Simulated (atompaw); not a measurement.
**Pseudopotential generation for magnesium: PAW (atompaw), PBEsol**

Aim: build the potential from the settings below, then test how well it stands in for the atom: scattering, ghost states and the plane-wave cutoff that it needs.

Method: atompaw 4.2.0.5, PBEsol, scalar-relativistic.

### 1 Starting point

Typed settings, in words:

```json
{
 "element": "magnesium (Mg, Z = 12)",
 "type": "PAW",
 "frozen core": "[Ne]",
 "valence charge": "2",
 "reference configuration": "3s2 3p0",
 "partial waves": "3s (bound): rc 3.00 bohr; 3s channel at 3.15 Ry: rc 2.10 bohr; 3p (bound, empty): rc 3.00 bohr; 3p channel at 1.35 Ry: rc 3.00 bohr",
 "local potential": "bessel scheme, radius 2.00 bohr",
 "core correction": "smooth core density matched at 2.55 bohr",
 "augmentation charge": "besselshape compensation charge, radius 2.20 bohr; PAW radius 3.00 bohr; waves and projectors: custom rrkj vanderbiltortho"
}
```

The outer shells as boxes (Hund's rule for the drawing; the calculation is spin-unpolarised):

```
[Ne] core
3s [↑↓]
3p [  ][  ][  ]
```

The nodes and maxima of the atom's own shells, from an earlier all-electron run, set the scale for the radii.

All-electron outer shells of the reference configuration (PBEsol, scalar-relativistic, ld1.x):

| shell | level (eV) | outermost node (bohr) | outermost maximum (bohr) |
| --- | --- | --- | --- |
| 2s | -79.59 | 0.18 | 0.55 |
| 2p | -46.55 | – | 0.48 |
| 3s | -4.68 | 0.90 | 2.56 |
| 3p | -1.30 | 0.96 | 3.50 |

### 2 Generation

Input file Mg.input:

```
Mg 12
GGA-PBESOL scalarrelativistic loggrid 1500 logderivrange -2 5 176
3 3 0 0 0 0
3 1 0
0 0 0
c
c
v
c
v
1
3.00 2.20 2.00 2.55
y
3.15
n
y
1.35
n
custom rrkj vanderbiltortho besselshape
bessel
3.00
2.10
3.00
3.00
PWSCFOUT
UPFDX 0.0125d0 UPFXMIN -7.d0 UPFZMESH 12.d0
END
```

Launch:

```console
atompaw < Mg.input > Mg.log
```

What the program wrote to the file Mg (summary file):

```text
 Completed calculations for Mg (AE)

 Exchange-correlation type: GGA, Perdew-Burke-Ernzerhof modified (PBEsol)

 Radial integration grid is logarithmic 
 r0 =   6.5145318E-04 h =   7.8174382E-03   n =      1500 rmax =   8.0000000E+01

 Scalar relativistic calculation

 AEatom converged in  30 iterations
   nz     =  12.00
   delta  =       2.445662254145E-15

 All Electron Orbital energies:         
  n  l      occupancy      energy
  1  0      2.0000000E+00 -9.2361483E+01
  2  0      2.0000000E+00 -5.8500054E+00
  3  0      2.0000000E+00 -3.4392983E-01
  2  1      6.0000000E+00 -3.4214403E+00
  3  1      0.0000000E+00 -9.5941070E-02

 Total energy
   Total                    :     -399.68075703286763

 ---
 Completed calculations for Mg (SC)

 Exchange-correlation type: GGA, Perdew-Burke-Ernzerhof modified (PBEsol)

 Radial integration grid is logarithmic 
 r0 =   6.5145318E-04 h =   7.8174382E-03   n =      1500 rmax =   8.0000000E+01

 Scalar relativistic calculation

 SCatom converged in   3 iterations
   nz     =  12.00
   delta  =       1.236553175762E-17

 Valence Electron Orbital energies:         
  n  l      occupancy      energy
   3  0      2.0000000E+00 -3.4392984E-01
   3  1      0.0000000E+00 -9.5941070E-02

 Total energy
   Total                    :     -399.68075703494389
   Valence                  :      -32.59286131386030

 PAW parameters: 
       lmax =            1
         rc =    2.9996439433990512     
        irc =         1080
   rc_shape =    2.2112016247536781     
    rc_vloc =    2.0131443551698034     
    rc_core =    2.5653837523086618     
   Vloc: truncated form - Vps(r)=A.sin(qr)/r for r<rc
   Projector type: RRKJ pseudization + Vanderbilt ortho.
   Bessel compensation charge shape zeroed at   2.2112E+00

 Number of basis functions     4
 No.   n  nodes  l      Energy         Cp coeff         Occ
  1    3    2    0   -0.3439298E+00  0.8617975E+01  0.2000000E+01
  2  999    3    0    0.3150000E+01  0.1181379E+01  0.0000000E+00
  3    3    1    1   -0.9594107E-01  0.1434932E+03  0.0000000E+00
  4  999    2    1    0.1350000E+01  0.2937592E-02  0.0000000E+00

 Eigenvalues of overlap operator (in the basis of projectors):
    1        2.04621344E-04
    2        5.60937728E-01
    3        1.17997089E+01
    4        2.50709418E+01

 Orbital leakage outside PAW augmentation regions
   orb  is_core?  %out_of_sphere
   1 0    T           0.00
   2 0    T           0.00
   3 0    F          48.71
   2 1    T           0.02
   3 1    F          76.93

 Summary of PAW energies
   Total valence energy     :    -32.59286355411419
   Smooth energy            :      1.90729940967582
   One center               :    -34.50016296379001
   Smooth kinetic           :      0.51413682076691
   Vloc energy              :      0.32725099274089
   Smooth exch-corr         :     -0.87980808211341
   One-center xc            :    -30.87906996841676

  Detected negative values for pseudo core + nhat
    which may cause trouble 
  Please try reducing rc_core and or adjusting compensation charge shape
```

Run time: 1.4 s. Hardware: 1 thread of Intel Xeon 6975P-C, shared host.

All-electron and pseudo partial waves u(r) = r·R(r), from the program's wave files:

```
r (bohr)    3p AE   3p PS
   0.115  -0.0572  0.0020
   0.231  -0.1252  0.0082
   0.346  -0.1576  0.0181
   0.462  -0.1576  0.0319
   0.577  -0.1357  0.0488
   0.692  -0.1008  0.0686
   0.808  -0.0586  0.0910
   0.923  -0.0137  0.1153
   1.038   0.0319  0.1409
   1.154   0.0768  0.1677
   1.269   0.1196  0.1947
   1.385   0.1605  0.2219
   1.500   0.1984  0.2484
   1.615   0.2338  0.2741
   1.731   0.2669  0.2990
   1.846   0.2972  0.3224
   1.962   0.3253  0.3444
   2.077   0.3506  0.3647
   2.192   0.3735  0.3834
   2.308   0.3940  0.4006
   2.423   0.4120  0.4160
   2.538   0.4276  0.4298
   2.654   0.4412  0.4421
   2.769   0.4524  0.4527
   2.885   0.4618  0.4618
   3.000   0.4692  0.4692
```

### 3 Scattering by logarithmic derivatives

Taken from the files of the generation run. The phase is arctan(r·u′/u) with u = r·R, unwrapped, with energies in Ry. A pole is an energy at which the radial function vanishes at the test radius. The pseudo phase is shifted by a multiple of π to meet the all-electron one at the reference energy. Levels narrower than the energy grid can be missing from the poles. The last column is the largest difference on the grid between −1 and +1 Ry.

```tsv
channel	radius (bohr)	reference (Ry)	poles AE	poles PS	window around the reference with phases within 0.05 rad (Ry)	largest difference near zero (rad)
s	3.00	-0.34	0.71	0.71	the whole range	0.001
p	3.00	-0.10	1.37	1.37	below 3.1	0.000
```

Phases (rad) along the scan:

```
E (Ry)    s AE    s PS    p AE    p PS
 -2.00   1.281   1.281   1.313   1.312
 -1.52   1.209   1.208   1.267   1.266
 -1.04   1.044   1.043   1.185   1.185
 -0.56   0.376   0.376   1.001   1.001
 -0.08  -1.112  -1.112   0.300   0.300
  0.40  -1.475  -1.476  -1.056  -1.056
  0.88  -1.609  -1.610  -1.429  -1.429
  1.36  -1.702  -1.703  -1.568  -1.568
  1.84  -1.805  -1.808  -1.660  -1.660
  2.32  -1.989  -1.993  -1.752  -1.754
  2.80  -2.582  -2.585  -1.898  -1.911
  3.28  -3.945  -3.946  -2.313  -2.436
  3.76  -4.391  -4.394  -3.746  -4.005
  4.24  -4.538  -4.543  -4.360  -4.453
  4.72  -4.612  -4.620  -4.530  -4.589
```

### 4 Cutoff and ghost test in a Bessel basis

This step uses the generator's waves and projectors in a separate script. Basis: spherical Bessel functions vanishing at 20 bohr, q² up to the cutoff; potential fixed at the reference.

All-electron valence levels (Ry): 3s -0.3439, 3p -0.0959. The lowest levels of each channel (Ry) by cutoff; the last column sums, over occupied levels, occupation times the distance from the level at 400 Ry. A positive value at high cutoff is not a bound level.

```
cutoff (Ry)     s #1     p #1    d #1    f #1  Σ f·Δε (mRy)
          6  -0.3439  -0.0958  0.0551  0.1084           0.1
          8  -0.3439  -0.0959  0.0551  0.1084           0.0
         10  -0.3439  -0.0959  0.0551  0.1084           0.0
        400  -0.3439  -0.0959  0.0551  0.1084           0.0
```

The sum stays within 10 mRy from 6 Ry or less and within 1 mRy from 6 Ry or less. The sum leaves out empty levels, which can need more. Ghost test: no level below the all-electron spectrum of its channel (s, p, d, f tested).

### 5 Summary of results

```
                                                quantity                          value
               cutoffs for 10 and 1 mRy, occupied levels  6 Ry or less and 6 Ry or less
                                            bound ghosts                     none found
largest phase difference near zero energy, channels read                      0.001 rad
         lowest eigenvalue of the overlap (Bessel basis)                      0.654 (s)
        share of valence orbitals outside the PAW sphere               3s 49 %, 3p 77 %
                                                UPF file                    not written
```

**Reading.** The potential is soft on the atom: the looser tolerance needs 6 Ry or less. The Bessel-basis test finds no level below the valence levels. Near zero energy the phases of the channels with partial waves agree within 0.001 rad. The pseudo core plus compensation charge is negative at some radii, so no UPF file was written. All of this concerns the isolated atom, not yet a solid.
